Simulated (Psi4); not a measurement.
# AsH2 (SMILES [AsH2]) at UTPSS/cc-pVTZ, part 2 of 2

Psi4 1.11.

## Step 3: The distorted shape

File ash2.in:

```
memory 2200 MB

molecule geom {
  0 2
  As    -2.97871671    -0.08920263    -1.62875495
  H      1.28578855     1.50371177     0.86759216
  H     -2.09768859    -2.83042045    -1.45779142
  units bohr
  symmetry c1
  no_reorient
  no_com
}

set globals {
  reference uks
  puream true
  e_convergence 1e-09
  d_convergence 1e-08
  scf_type pk
  dft_radial_points 99
  dft_spherical_points 590
  maxiter 100
}

gradient("tpss/cc-pVTZ")
```

On the command line:

```
$ psi4 ash2.in ash2.out -n 1
```

ash2.out:

```text
Psi4 1.11 release

gradient() will perform analytic gradient computation.

   => Loading Basis Set <=

    Name: CC-PVTZ
    Role: ORBITAL
    Keyword: BASIS

         ---------------------------------------------------------
                                   SCF
                              UKS Reference
                        1 Threads,   2098 MiB Core
         ---------------------------------------------------------

  ==> Geometry <==

    Molecular point group: c1
    Full point group: C1

    Geometry (in Bohr), charge = 0, multiplicity = 2:

       Center              X                  Y                   Z               Mass
    ------------   -----------------  -----------------  -----------------  -----------------
         AS          -2.978716710000    -0.089202630000    -1.628754950000    74.921594570000
         H            1.285788550000     1.503711770000     0.867592160000     1.007825032230
         H           -2.097688590000    -2.830420450000    -1.457791420000     1.007825032230

  Running in c1 symmetry.

  Rotational constants: A =      6.12010  B =      0.06891  C =      0.06814 [cm^-1]
  Rotational constants: A = 183476.11351  B =   2065.79600  C =   2042.79574 [MHz]
  Nuclear repulsion =   17.964530879455541

  Charge       = 0
  Multiplicity = 2
  Electrons    = 35
  Nalpha       = 18
  Nbeta        = 17

  ==> Algorithm <==

  SCF Algorithm Type is PK.
  DIIS enabled.
  MOM disabled.
  Fractional occupation disabled.
  Guess Type is SAD.
  Energy threshold   = 1.00e-09
  Density threshold  = 1.00e-08
  Integral threshold = 1.00e-12

  ==> Primary Basis <==

  Basis Set: CC-PVTZ
    Blend: CC-PVTZ
    Number of shells: 27
    Number of basis functions: 71
    Number of Cartesian functions: 79
    Spherical Harmonics?: true
    Max angular momentum: 3

  ==> DFT Potential <==

   => LibXC <=

    Version 7.1.2

   => Composite Functional: TPSS <=

    TPSS Meta-GGA XC Functional

    Deriv               =              1
    GGA                 =           TRUE
    Meta                =           TRUE

    Exchange Hybrid     =          FALSE
    MP2 Hybrid          =          FALSE

   => Exchange Functionals <=

    1.0000   XC_MGGA_X_TPSS

   => Correlation Functionals <=

    1.0000   XC_MGGA_C_TPSS

   => LibXC Density Thresholds  <==

    XC_MGGA_C_TPSS:  1.00E-15
    XC_MGGA_X_TPSS:  1.00E-15

   => Molecular Quadrature <=

    Radial Scheme          =       TREUTLER
    Pruning Scheme         =           NONE
    Nuclear Scheme         =       TREUTLER

    Blocking Scheme        =         OCTREE
    BS radius alpha        =              1
    Pruning alpha          =              1
    Radial Points          =             99
    Spherical Points       =            590
    Total Points           =         167649
    Total Blocks           =           1281
    Max Points             =            256
    Max Functions          =             71
    Weights Tolerance      =       1.00E-15

  ==> Integral Setup <==

  Using in-core PK algorithm.
   Calculation information:
      Number of atoms:                   3
      Number of AO shells:              27
      Number of primitives:            135
      Number of atomic orbitals:        79
      Number of basis functions:        71

      Integral cutoff                 1.00e-12
      Number of threads:                 1

  Performing in-core PK
  Using 6535692 doubles for integral storage.
  We computed 71110 shell quartets total.
  Whereas there are 71631 unique shell quartets.

  ==> DiskJK: Disk-Based J/K Matrices <==

    J tasked:                  Yes
    K tasked:                   No
    wK tasked:                  No
    Memory [MiB]:              806
    Schwarz Cutoff:          1E-12

  Cached 100.0% of DFT collocation blocks in 0.749 [GiB].

  Minimum eigenvalue in the overlap matrix is 4.6683617999E-03.
  Reciprocal condition number of the overlap matrix is 1.1787252734E-03.
    Using symmetric orthogonalization.

  ==> Pre-Iterations <==

  SCF Guess: Superposition of Atomic Densities via on-the-fly atomic UHF (no occupation information).

   -------------------------
    Irrep   Nso     Nmo
   -------------------------
     A         71      71
   -------------------------
    Total      71      71
   -------------------------

  ==> Iterations <==

                        Total Energy        Delta E     RMS |[F,P]|

   @UKS iter SAD: -2233.78515515906338   -2.23379e+03   0.00000e+00
   @UKS iter   1: -2235.57169002633646   -1.78653e+00   2.94395e-02 DIIS/ADIIS
   @UKS iter   2: -2234.08969305591518    1.48200e+00   5.07078e-02 DIIS/ADIIS
   @UKS iter   3: -2236.79953795915435   -2.70984e+00   5.57938e-03 DIIS/ADIIS
   @UKS iter   4: -2236.61007196279479    1.89466e-01   5.27203e-03 DIIS/ADIIS
   @UKS iter   5: -2236.90812175367637   -2.98050e-01   1.71455e-03 DIIS/ADIIS
   @UKS iter   6: -2236.91667630293796   -8.55455e-03   1.20076e-03 DIIS/ADIIS
   @UKS iter   7: -2236.92474595850581   -8.06966e-03   6.53271e-04 DIIS/ADIIS
   @UKS iter   8: -2236.93058000163819   -5.83404e-03   2.29191e-04 DIIS/ADIIS
   @UKS iter   9: -2236.93229718569091   -1.71718e-03   2.17303e-04 DIIS/ADIIS
   @UKS iter  10: -2236.93274262468913   -4.45439e-04   2.13971e-04 DIIS/ADIIS
   @UKS iter  11: -2236.93470339840269   -1.96077e-03   2.88823e-04 DIIS/ADIIS
   @UKS iter  12: -2236.93575650291405   -1.05310e-03   1.15776e-04 DIIS/ADIIS
   @UKS iter  13: -2236.93599645052336   -2.39948e-04   6.49553e-05 DIIS
   @UKS iter  14: -2236.93608915604364   -9.27055e-05   8.17377e-06 DIIS
   @UKS iter  15: -2236.93608955046966   -3.94426e-07   5.05627e-06 DIIS
   @UKS iter  16: -2236.93609009868624   -5.48217e-07   1.40134e-06 DIIS
   @UKS iter  17: -2236.93609013902551   -4.03393e-08   1.46038e-07 DIIS
   @UKS iter  18: -2236.93609013942751   -4.01997e-10   6.03658e-08 DIIS
   @UKS iter  19: -2236.93609013949026   -6.27551e-11   2.10825e-08 DIIS
   @UKS iter  20: -2236.93609013950118   -1.09139e-11   3.29288e-09 DIIS
  Energy and wave function converged.

  ==> Post-Iterations <==

   Electrons on quadrature grid:
      Nalpha   =   17.9999999877 ; deviation = -1.227e-08
      Nbeta    =   16.9999999846 ; deviation = -1.542e-08
      Ntotal   =   34.9999999723 ; deviation = -2.769e-08

   @Spin Contamination Metric:   5.825486815E-01
   @S^2 Expected:                7.500000000E-01
   @S^2 Observed:                1.332548681E+00
   @S   Expected:                5.000000000E-01
   @S   Observed:                5.000000000E-01

    Orbital Energies [Eh]
    ---------------------

    Alpha Occupied:

       1A   -424.836603     2A    -53.363953     3A    -47.670026
       4A    -47.669708     5A    -47.667670     6A     -6.825244
       7A     -4.899675     8A     -4.898552     9A     -4.893375
      10A     -1.542104    11A     -1.542081    12A     -1.537937
      13A     -1.537258    14A     -1.536654    15A     -0.577882
      16A     -0.316447    17A     -0.234795    18A     -0.225614

    Alpha Virtual:

      19A     -0.116615    20A     -0.004862    21A      0.139792
      22A      0.178197    23A      0.184745    24A      0.200215
      25A      0.212525    26A      0.212877    27A      0.216450
      28A      0.264072    29A      0.314335    30A      0.336389
      31A      0.465622    32A      0.662070    33A      0.673162
      34A      0.724496    35A      0.728702    36A      0.842760
      37A      0.993587    38A      1.091268    39A      1.094717
      40A      1.095702    41A      1.129191    42A      1.235876
      43A      1.246507    44A      1.261644    45A      1.325012
      46A      1.330366    47A      1.342416    48A      1.374344
      49A      1.397458    50A      1.411967    51A      1.433159
      52A      1.608151    53A      2.209204    54A      2.413242
      55A      2.794903    56A      3.263079    57A      3.263796
      58A      3.302092    59A      3.302657    60A      3.365966
      61A      3.372729    62A      3.408382    63A      3.565168
      64A      3.571944    65A      3.747592    66A      3.750377
      67A      3.904877    68A      3.904977    69A      3.967291
      70A      4.022303    71A      4.743592

    Beta Occupied:

       1A   -424.834261     2A    -53.363554     3A    -47.668039
       4A    -47.667226     5A    -47.667032     6A     -6.822091
       7A     -4.895359     8A     -4.893273     9A     -4.892062
      10A     -1.534371    11A     -1.533709    12A     -1.533692
      13A     -1.532311    14A     -1.531941    15A     -0.527900
      16A     -0.302038    17A     -0.276761

    Beta Virtual:

      18A     -0.148612    19A     -0.138375    20A      0.012372
      21A      0.152323    22A      0.190985    23A      0.214538
      24A      0.233307    25A      0.241731    26A      0.250499
      27A      0.257336    28A      0.277162    29A      0.292399
      30A      0.333078    31A      0.478317    32A      0.577056
      33A      0.585395    34A      0.693081    35A      0.741132
      36A      0.821689    37A      1.011425    38A      1.143085
      39A      1.145294    40A      1.167407    41A      1.190230
      42A      1.273850    43A      1.277915    44A      1.312955
      45A      1.357539    46A      1.364003    47A      1.365921
      48A      1.393286    49A      1.427444    50A      1.436020
      51A      1.447454    52A      1.633075    53A      2.237128
      54A      2.323204    55A      2.814403    56A      3.235121
      57A      3.235791    58A      3.240930    59A      3.247714
      60A      3.266192    61A      3.272705    62A      3.301617
      63A      3.626240    64A      3.628805    65A      3.714725
      66A      3.719278    67A      3.887878    68A      3.914041
      69A      3.971398    70A      4.031643    71A      4.785901

    Final Occupation by Irrep:
              A
    DOCC [    17 ]
    SOCC [     1 ]
    NA   [    18 ]
    NB   [    17 ]

  @UKS Final Energy: -2236.93609013950118

   => Energetics <=

    Nuclear Repulsion Energy =             17.9645308794555412
    One-Electron Energy =               -3149.9316515434652501
    Two-Electron Energy =                 978.6323690003785032
    DFT Exchange-Correlation Energy =     -83.6013384758697100
    Empirical Dispersion Energy =           0.0000000000000000
    VV10 Nonlocal Energy =                  0.0000000000000000
    Total Energy =                      -2236.9360901395011751

  UHF NO Occupations:
  HONO-2 :   16  A 1.9984107
  HONO-1 :   17  A 1.6494655
  HONO-0 :   18  A 1.0000000
  LUNO+0 :   19  A 0.3505345
  LUNO+1 :   20  A 0.0015893
  LUNO+2 :   21  A 0.0005066
  LUNO+3 :   22  A 0.0000300

Computation Completed

Properties will be evaluated at   0.000000,   0.000000,   0.000000 [a0]

Properties computed using the SCF density matrix

 Multipole Moments:

 ------------------------------------------------------------------------------------
     Multipole            Electronic (a.u.)      Nuclear  (a.u.)        Total (a.u.)
 ------------------------------------------------------------------------------------

 L = 1.  Multiply by 2.5417464519 to convert [e a0] to [Debye]
 Dipole X            :         98.8850973          -99.1095515           -0.2244542
 Dipole Y            :          4.0814707           -4.2703955           -0.1889248
 Dipole Z            :         54.1959219          -54.3391126           -0.1431907
 Magnitude           :                                                    0.3264595

 ------------------------------------------------------------------------------------

	total time  =        123 seconds =       2.05 minutes

         ------------------------------------------------------------
                                   SCF GRAD
         ------------------------------------------------------------

  ==> Geometry <==

    Molecular point group: c1
    Full point group: C1

    Geometry (in Bohr), charge = 0, multiplicity = 2:

       Center              X                  Y                   Z               Mass
    ------------   -----------------  -----------------  -----------------  -----------------
         AS          -2.978716710000    -0.089202630000    -1.628754950000    74.921594570000
         H            1.285788550000     1.503711770000     0.867592160000     1.007825032230
         H           -2.097688590000    -2.830420450000    -1.457791420000     1.007825032230

  Nuclear repulsion =   17.964530879455541

  ==> Basis Set <==

  Basis Set: CC-PVTZ
    Blend: CC-PVTZ
    Number of shells: 27
    Number of basis functions: 71
    Number of Cartesian functions: 79
    Spherical Harmonics?: true
    Max angular momentum: 3

  ==> DirectJKGrad: Integral-Direct SCF Gradients <==

    Gradient:                    1
    J tasked:                  Yes
    K tasked:                   No
    wK tasked:                  No
    Integrals threads:           1
    Schwarz Cutoff:          1E-12

  ==> DFT Potential <==

   => LibXC <=

    Version 7.1.2

   => Composite Functional: TPSS <=

    TPSS Meta-GGA XC Functional

    Deriv               =              1
    GGA                 =           TRUE
    Meta                =           TRUE

    Exchange Hybrid     =          FALSE
    MP2 Hybrid          =          FALSE

   => Exchange Functionals <=

    1.0000   XC_MGGA_X_TPSS

   => Correlation Functionals <=

    1.0000   XC_MGGA_C_TPSS

   => LibXC Density Thresholds  <==

    XC_MGGA_C_TPSS:  1.00E-15
    XC_MGGA_X_TPSS:  1.00E-15

   => Molecular Quadrature <=

    Radial Scheme          =       TREUTLER
    Pruning Scheme         =           NONE
    Nuclear Scheme         =       TREUTLER

    Blocking Scheme        =         OCTREE
    BS radius alpha        =              1
    Pruning alpha          =              1
    Radial Points          =             99
    Spherical Points       =            590
    Total Points           =         167649
    Total Blocks           =           1281
    Max Points             =            256
    Max Functions          =             71
    Weights Tolerance      =       1.00E-15

  -Total Gradient:
     Atom            X                  Y                   Z
    ------   -----------------  -----------------  -----------------
       1       -0.016377123340    -0.010055290332    -0.010029008110
       2        0.018089931555     0.007286496721     0.010648892421
       3       -0.001714740039     0.002773455483    -0.000620410597

	total time  =         97 seconds =       1.62 minutes

    Psi4 run time: 0:03:40.30
```

Run time: 3.8 min. Hardware: 1 thread of Intel Xeon at 2.50GHz (Skylake/Cascade Lake), shared host; peak memory 1.8 GiB.

## Step 4: Summary of results

What follows sums up all 2 parts.

Level: UTPSS/cc-pVTZ.

| quantity | value |
| --- | --- |
| first shape: total energy | -2237.03446 Eh |
| first shape: dipole moment | 0.29 D |
| first shape: HOMO energy (highest over α and β) | -5.85 eV |
| first shape: LUMO energy (lowest over α and β) | -4.04 eV |
| first shape: ⟨S²⟩ | 0.754 |
| first shape: largest force on an atom | 0.121 eV/Å |
| distorted shape: total energy | -2236.93609 Eh |
| distorted shape: dipole moment | 0.83 D |
| distorted shape: HOMO energy (highest over α and β) | -6.14 eV |
| distorted shape: LUMO energy (lowest over α and β) | -4.04 eV |
| distorted shape: ⟨S²⟩ | 1.333 |
| distorted shape: largest force on an atom | 1.143 eV/Å |
| energy change with the As1–H2 bond stretched from 1.526 to 2.747 Å | 2.677 eV |

What this shows: With the As1–H2 bond stretched from 1.526 to 2.747 Å the energy rises by 2.68 eV (62 kcal/mol). The first shape isn't relaxed at this level, so the change isn't measured from a minimum. ⟨S²⟩ (distorted shape) is 1.33 where a pure doublet has 0.75: the reference is spin-contaminated.
